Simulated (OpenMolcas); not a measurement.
**C7H13N (heptanenitrile) at HF/ANO-L-VDZP (RICD fitting, fitting threshold 0.001)**

What is the vertical singlet–triplet gap of C7H13N (heptanenitrile) at HF/ANO-L-VDZP (RICD fitting, fitting threshold 0.001)? 

Program for the calculation: OpenMolcas 26.06.

1 further run of the same task is left out (it didn't finish).

## 1. Starting point

C7H13N has 21 atoms, charge 0, and is taken as a singlet. As SMILES, `CCCCCCC#N`. The coordinates come from a GFN2-xTB relaxation. This is one conformer, not always the lowest.

Some bond lengths: C1–C2 1.524 Å, C2–C3 1.527 Å, C3–C4 1.528 Å, C4–C5 1.529 Å, C5–C6 1.535 Å, C6–C7 1.440 Å, C7–N8 1.143 Å, C1–H9 1.087 Å, C1–H10 1.088 Å, C1–H11 1.088 Å, C2–H12 1.092 Å, C2–H13 1.092 Å, C3–H14 1.093 Å, C3–H15 1.092 Å, C4–H16 1.093 Å, C4–H17 1.093 Å. Some angles: C1–C2–C3 111.8°, C2–C3–C4 111.7°, C3–C4–C5 113.4°, C4–C5–C6 113.1°, C5–C6–C7 111.1°, C6–C7–N8 179.1°, C1–C2–H12 109.4°, C1–C2–H13 109.5°, C3–C2–H12 109.3°, C3–C2–H13 109.2°.

## 2. Energy and forces at HF/ANO-L-VDZP (RICD fitting, fitting threshold 0.001)

Input file job.input:

```
>>> EXPORT MOLCAS_PRINT=2
&gateway
coord
21
bohr
C     -1.77333789    -5.64455524     0.11774883
C      0.02394283    -3.67925897    -0.97662936
C     -0.78992442    -0.99320226    -0.30590887
C      1.01391365     0.97577898    -1.40285709
C      0.11166392     3.69458465    -1.02561106
C      0.16956513     4.53645764     1.74990529
C      2.70253513     4.46617872     2.74310755
N      4.72444759     4.41065857     3.50134126
H     -1.16732162    -7.54089541    -0.39058749
H     -3.67901331    -5.35918770    -0.60010143
H     -1.82857459    -5.51110278     2.16859301
H      0.09057457    -3.87998568    -3.03027033
H      1.92850330    -4.01064134    -0.25390360
H     -2.69372900    -0.65977898    -1.03676044
H     -0.86175291    -0.82257888     1.74954624
H      1.21123886     0.63356848    -3.42960725
H      2.88081189     0.75309366    -0.54957015
H     -1.82007082     3.88612729    -1.72872146
H      1.31564623     4.96155153    -2.12518600
H     -1.02351346     3.31055451     2.90649327
H     -0.53558618     6.47261433     1.91899798
basis=ANO-L-VDZP
group=NoSym
ricd
acd
cdthreshold=0.001
&seward
&scf
prorbitals=1 1
&alaska
```

Command:

```sh
$ export MOLCAS_MEM=1860
$ pymolcas job.input > job.log
```

The program printed:

```text
--- Start Module: gateway ---

                                              &GATEWAY

                       available to each process: 1.9 GB of memory, 1 thread

++    Symmetry information:
      ---------------------

                    Character Table for C1

                             E
                    a        1  x, y, xy, Rz, z, xz, Ry, yz, Rx, I
--

++    Basis set information:
      ----------------------

      Basis set label: C.ANO-L...3S2P1D.

      Electronic valence basis set:
      ------------------
      Associated Effective Charge   6.000000 au
      Associated Actual Charge      6.000000 au
      Nuclear Model: Point charge

      Shell  nPrim  nBasis  Cartesian Spherical Contaminant
         s      14       3        X
         p       9       2        X
         d       4       1                 X

      Basis set label: N.ANO-L...3S2P1D.

      Electronic valence basis set:
      ------------------
      Associated Effective Charge   7.000000 au
      Associated Actual Charge      7.000000 au
      Nuclear Model: Point charge

      Shell  nPrim  nBasis  Cartesian Spherical Contaminant
         s      14       3        X
         p       9       2        X
         d       4       1                 X

      Basis set label: H.ANO-L...2S1P.

      Electronic valence basis set:
      ------------------
      Associated Effective Charge   1.000000 au
      Associated Actual Charge      1.000000 au
      Nuclear Model: Point charge

      Shell  nPrim  nBasis  Cartesian Spherical Contaminant
         s       8       2        X
         p       4       1        X
--

++    Molecular structure info:
      -------------------------

                    ************************************************
                    **** Cartesian Coordinates / bohr, angstrom ****
                    ************************************************

     Center  Label                x              y              z                     x              y              z
        1      C1              -1.773338      -5.644555       0.117749             -0.938410      -2.986970       0.062310
        2      C2               0.023943      -3.679259      -0.976629              0.012670      -1.946980      -0.516810
        3      C3              -0.789924      -0.993202      -0.305909             -0.418010      -0.525580      -0.161880
[... 17 lines of this table left out ...]
       21      H21             -0.535586       6.472614       1.918998             -0.283420       3.425160       1.015490

                    *************************************************
                    **** InterNuclear Distances / bohr, angstrom ****
                    *************************************************

     Atom centers         bohr        angstrom
    9 H9        1 C1      2.054694        1.087297
   11 H11       1 C1      2.055924        1.087948
   10 H10       1 C1      2.056293        1.088144
[... 5 lines of this table left out ...]
   16 H16       4 C4      2.064888        1.092692
   19 H19       5 C5
   20 H20       6 C6      2.064938        1.092718
   14 H14       3 C3      2.066346        1.093463
   21 H21       6 C6      2.067494        1.094071
[... 80 lines of this table left out ...]
   15 H15       6 C6      5.457370        2.887916
--

            Nuclear Potential Energy            353.30481378 au

--- Stop Module: gateway /rc=_RC_ALL_IS_WELL_ ---

--- Start Module: seward ---

                                              &SEWARD

                       available to each process: 1.9 GB of memory, 1 thread

               SEWARD will generate:
                  Multipole Moment integrals up to order  2
                  Kinetic Energy integrals
                  Nuclear Attraction integrals (point charge)
                  One-Electron Hamiltonian integrals
                  Velocity integrals
                  Orbital angular momentum around (  0.6969   0.8479   0.4985 )
                  Velocity quadrupole around (  0.6969   0.8479   0.4985 )
                  RI decomposed two-electron repulsion integrals stored Cholesky style
                   - aCD auxiliary basis
                   - CD Threshold:   1.00E-03

                   Integrals are discarded if absolute value <: 1.00E-14
                   Integral cutoff threshold is set to       <: 1.00E-16

            Nuclear Potential Energy            353.30481378 au

      Basis set specifications :
      Symmetry species         a
      Basis functions          177

--- Stop Module: seward /rc=_RC_ALL_IS_WELL_ ---
--- Module seward spent 25 seconds ---

--- Start Module: scf ---

                                                &SCF

                       available to each process: 1.9 GB of memory, 1 thread

++    Input section:
      --------------

      Header of the integral files:

      Cartesian coordinates in angstrom:
      -----------------------------------------------------
      No.  Label        X            Y            Z
      -----------------------------------------------------
       1   C1        -0.93841000  -2.98697000   0.06231000
       2   C2         0.01267000  -1.94698000  -0.51681000
       3   C3        -0.41801000  -0.52558000  -0.16188000
[... 17 lines of this table left out ...]
      21   H21       -0.28342000   3.42516000   1.01549000
      -----------------------------------------------------
      Nuclear repulsion energy =  353.30481378
--

++    Orbital specifications:
      -----------------------

[... 38 lines left out ...]
++ Convergence information
                                   SCF        iterations: Energy and convergence statistics
[... 16 lines left out ...]
       Convergence after  12 Iterations
[... 3 lines left out ...]
 *                                             SCF/KS-DFT Program, Final results                                             *
 *                                                       Final Results                                                       *
[... 72 lines left out ...]
      Total electronic charge=   62.000000

      Total            charge=   -0.000000
--

++    Static properties:
      ------------------

      LoProp Charges per center

                   C1       C2       C3       C4       C5       C6       C7       N8       H9       H10
      Nuclear      6.0000   6.0000   6.0000   6.0000   6.0000   6.0000   6.0000   7.0000   1.0000   1.0000
      Electronic  -6.3313  -6.1677  -6.1860  -6.1861  -6.1695  -6.2307  -5.8189  -7.2984  -0.8864  -0.8955

      Total       -0.3313  -0.1677  -0.1860  -0.1861  -0.1695  -0.2307   0.1811  -0.2984   0.1136   0.1045

                   H11      H12      H13      H14      H15      H16      H17      H18      H19      H20
      Nuclear      1.0000   1.0000   1.0000   1.0000   1.0000   1.0000   1.0000   1.0000   1.0000   1.0000
      Electronic  -0.8943  -0.9074  -0.9038  -0.9134  -0.9139  -0.8973  -0.8957  -0.8950  -0.8902  -0.8622

      Total        0.1057   0.0926   0.0962   0.0866   0.0861   0.1027   0.1043   0.1050   0.1098   0.1378

                   H21
      Nuclear      1.0000
      Electronic  -0.8563

      Total        0.1437
--

++    Natural Bond Order analysis
      ---------------------------
      Based on LoProp computed density
      -------------------------------------------------------------------------------------
      Atom A       Atom B       Bond Order
      -------------------------------------------------------------------------------------
      NBO located      0.996 non-bonded electrons on atom C1
      NBO located      0.999 non-bonded electrons on atom C2
      NBO located      0.999 non-bonded electrons on atom C3
      NBO located      0.999 non-bonded electrons on atom C4
      NBO located      0.998 non-bonded electrons on atom C5
      NBO located      0.998 non-bonded electrons on atom C6
      NBO located      0.997 non-bonded electrons on atom C7
      NBO located      0.994 non-bonded electrons on atom N8
      The remaining   31.046 electrons are to be considered as diffuse
--

++    Molecular properties:
      ---------------------

      Charge (e):
                      =   -0.0000
      Dipole Moment (debye):
      Origin of the operator (angstrom)=    0.3688    0.4487    0.2638
                   X= -3.7702E+00               Y= -3.4179E-01               Z= -1.9076E+00           Total=  4.2391E+00
      Quadrupole Moment (debye*angstrom):
      Origin of the operator (angstrom)=    0.3688    0.4487    0.2638
                  XX= -6.0440E+01              XY= -7.7341E+00              XZ= -6.0883E+00              YY= -5.1847E+01
                  YZ= -3.1121E+00              ZZ= -5.4616E+01
      In traceless form (debye*angstrom)
                  XX= -7.2088E+00              XY= -1.1601E+01              XZ= -9.1325E+00              YY=  5.6815E+00
                  YZ= -4.6682E+00              ZZ=  1.5273E+00
--

--- Stop Module: scf /rc=_RC_ALL_IS_WELL_ ---
--- Module scf spent 15 seconds ---

--- Start Module: alaska ---

                                              &ALASKA

                       available to each process: 1.9 GB of memory, 1 thread

                     Threshold for contributions to the gradient: 1.000E-07

                    ********************************************
                    * Symmetry Adapted Cartesian Displacements *
                    ********************************************

           Irreducible representation : a
           Basis function(s) of irrep: x, y, xy, Rz, z, xz, Ry, yz, Rx, I

 Basis Label        Type   Center Phase
   1   C1           x         1     1
   2   C1           y         1     1
   3   C1           z         1     1
   4   C2           x         2     1
   5   C2           y         2     1
   6   C2           z         2     1
   7   C3           x         3     1
   8   C3           y         3     1
   9   C3           z         3     1
  10   C4           x         4     1
  11   C4           y         4     1
  12   C4           z         4     1
  13   C5           x         5     1
  14   C5           y         5     1
  15   C5           z         5     1
  16   C6           x         6     1
  17   C6           y         6     1
  18   C6           z         6     1
  19   C7           x         7     1
  20   C7           y         7     1
  21   C7           z         7     1
  22   N8           x         8     1
  23   N8           y         8     1
  24   N8           z         8     1
  25   H9           x         9     1
  26   H9           y         9     1
  27   H9           z         9     1
  28   H10          x        10     1
  29   H10          y        10     1
  30   H10          z        10     1
  31   H11          x        11     1
  32   H11          y        11     1
  33   H11          z        11     1
  34   H12          x        12     1
  35   H12          y        12     1
  36   H12          z        12     1
  37   H13          x        13     1
  38   H13          y        13     1
  39   H13          z        13     1
  40   H14          x        14     1
  41   H14          y        14     1
  42   H14          z        14     1
  43   H15          x        15     1
  44   H15          y        15     1
  45   H15          z        15     1
  46   H16          x        16     1
  47   H16          y        16     1
  48   H16          z        16     1
  49   H17          x        17     1
  50   H17          y        17     1
  51   H17          z        17     1
  52   H18          x        18     1
  53   H18          y        18     1
  54   H18          z        18     1
  55   H19          x        19     1
  56   H19          y        19     1
  57   H19          z        19     1
  58   H20          x        20     1
  59   H20          y        20     1
  60   H20          z        20     1
  61   H21          x        21     1
  62   H21          y        21     1
  63   H21          z        21     1

                     No automatic utilization of translational and rotational invariance of the energy is employed.

 RI-ERI gradients!

 **************************************************
 *              Molecular gradients               *
 **************************************************

  Irreducible representation: a
 ------------------------------------------------------------------------------------------
                              X                       Y                       Z
 ------------------------------------------------------------------------------------------
  C1               -2.72166456185685E-03    8.36781840807710E-04    1.77107022086820E-03
  C2                3.94746089415632E-03   -6.48276873104869E-04   -3.01265596386191E-03
  C3               -6.01472880696274E-03    1.67183054035269E-03    3.12221447208272E-03
[... 17 lines of this table left out ...]
  H21              -3.90971518352545E-04    3.07934207099869E-03   -1.26714557762553E-03
 ------------------------------------------------------------------------------------------

--- Stop Module: alaska /rc=_RC_ALL_IS_WELL_ ---
--- Module alaska spent 2 minutes 9 seconds ---

.##################.
.# Happy landing! #.
.##################.

    Timing: Wall=170.79 User=166.11 System=4.65
```

Wall time 2.9 min (1 thread of Arm Neoverse V1, shared host); peak memory 0.41 GiB.

[end of part 1 of 2]
